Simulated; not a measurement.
# 1T monolayer MgCl2, cell of 3 atoms

What do PBEsol, HSE06 and r²SCAN give for the perfect crystal in this cell, and at what cost?

All numbers are computed with an electronic-structure code (PAW, plane waves).

## (1) The starting cell

3 atoms (1 Mg, 2 Cl); a = 3.617 Å, b = 3.617 Å, c = 18.000 Å, α = 90.00°, β = 90.00°, γ = 120.00°.

Plan of the steps: (2) PBEsol single point at a 9×9×1 mesh, on 7 threads of Arm Neoverse-V2; (3) HSE06 single point at a 9×9×1 mesh, on 7 threads of Arm Neoverse-V2; (4) r²SCAN single point at a 9×9×1 mesh, on 7 threads of Arm Neoverse-V2.

## (2) PBEsol single point

in.yaml reads:

```yaml
crystal:
  lattice:
    - [3.617128, 0.000000, 0.000000]
    - [-1.808564, 3.132525, 0.000000]
    - [0.000000, 0.000000, 18.000000]
  atoms:
    - { symbol: Mg, position: [0.000000, 0.000000, 0.500000] }
    - { symbol: Cl, position: [0.333333, 0.666667, 0.576195] }
    - { symbol: Cl, position: [0.666667, 0.333333, 0.423805] }
kpoints:
  mp_grid: { grid: [9, 9, 1] }
  band_path: { path: [VBM, CBM], npoints: 2 }
hamiltonian:
  xc: pbesol
scf:
  occupations: { method: fermi_dirac, width: 0.01 }
output:
  forces: true
  eigenvalues: true
  stress: true
  populations: true
```

Started as:

```
$ dft run in.yaml --threads 7 --pin off --max-ram 13300MiB --runs-dir r --events-out ev --progress --plain
```

From the report of the run (the log itself wasn't saved):

```
                   item            value
            plane waves             3901
               k points               12
                  bands               16
              electrons               24
         SCF iterations                6
       free energy (eV)       -4039.2831
E at zero smearing (eV)       -4039.2831
      Fermi energy (eV)           -1.903
   largest force (eV/Å)  0.002 on atom 2
         pressure (GPa)             0.01
```

It took 1.1 s on 7 threads of Arm Neoverse-V2, shared host; peak memory 0.63 GiB.

Spacing of the frontier levels at a 9×9×1 mesh: 6.04 eV (-4.924 to 1.111 eV).

Between the zone's band edges, which the band path joins, the gap is 6.035 eV.

## (3) Single point with HSE06

Edit in.yaml of step 2 so:

```diff
@@ -13,3 +13,3 @@
 hamiltonian:
-  xc: pbesol
+  xc: hse06
 scf:
@@ -19,3 +19,2 @@
   eigenvalues: true
-  stress: true
   populations: true
```

Started as:

```
$ dft run in.yaml --threads 7 --pin off --max-ram 13300MiB --runs-dir r --events-out ev --progress --plain
```

From the report of the run (the log itself wasn't saved):

```
                   item            value
            plane waves             3901
               k points               12
                  bands               16
              electrons               24
         SCF iterations               12
   outer exchange loops                2
       free energy (eV)       -4090.2427
E at zero smearing (eV)       -4090.2427
      Fermi energy (eV)           -2.126
   largest force (eV/Å)  0.001 on atom 2
```

It took 83 s on 7 threads of Arm Neoverse-V2, shared host; peak memory 3.4 GiB.

Spacing of the frontier levels at a 9×9×1 mesh: 7.51 eV (-5.886 to 1.625 eV).

Between the zone's band edges, which the band path joins, the gap is 7.511 eV.

## (4) Single point with r²SCAN

Edit in.yaml of step 3 so:

```diff
@@ -13,3 +13,3 @@
 hamiltonian:
-  xc: hse06
+  xc: r2scan
 scf:
```

Started as:

```
$ dft run in.yaml --threads 7 --pin off --max-ram 13300MiB --runs-dir r --events-out ev --progress --plain
```

The log of this run was not kept. Its report gave:

```
                   item            value
            plane waves             5261
               k points               12
                  bands               16
              electrons               24
         SCF iterations                6
       free energy (eV)       -4099.9036
E at zero smearing (eV)       -4099.9036
      Fermi energy (eV)           -1.774
   largest force (eV/Å)  0.024 on atom 2
```

Wall time 2 s (7 threads of Arm Neoverse-V2, shared host); peak memory 0.99 GiB.

At a 9×9×1 mesh the filled levels end at -5.318 eV and the empty ones begin at 1.763 eV, a spacing of 7.08 eV.

Between the zone's band edges, which the band path joins, the gap is 7.080 eV.

## (5) Summary of results

| level | time | top filled to lowest empty (eV) | gap over the zone (eV) | energy (eV/atom) | pressure (GPa) |
| --- | --- | --- | --- | --- | --- |
| PBEsol | 1.1 s (7 CPU threads) | 6.04 | 6.04 | -1346.4277 | 0.01 |
| HSE06 | 83 s (7 CPU threads) | 7.51 | 7.51 | -1363.4142 | - |
| r²SCAN | 2 s (7 CPU threads) | 7.08 | 7.08 | -1366.6345 | - |

**What this shows.** At the same k points, PBEsol gives a spacing 1.48 eV smaller and r²SCAN gives a spacing 0.43 eV smaller than the 7.51 eV of HSE06.
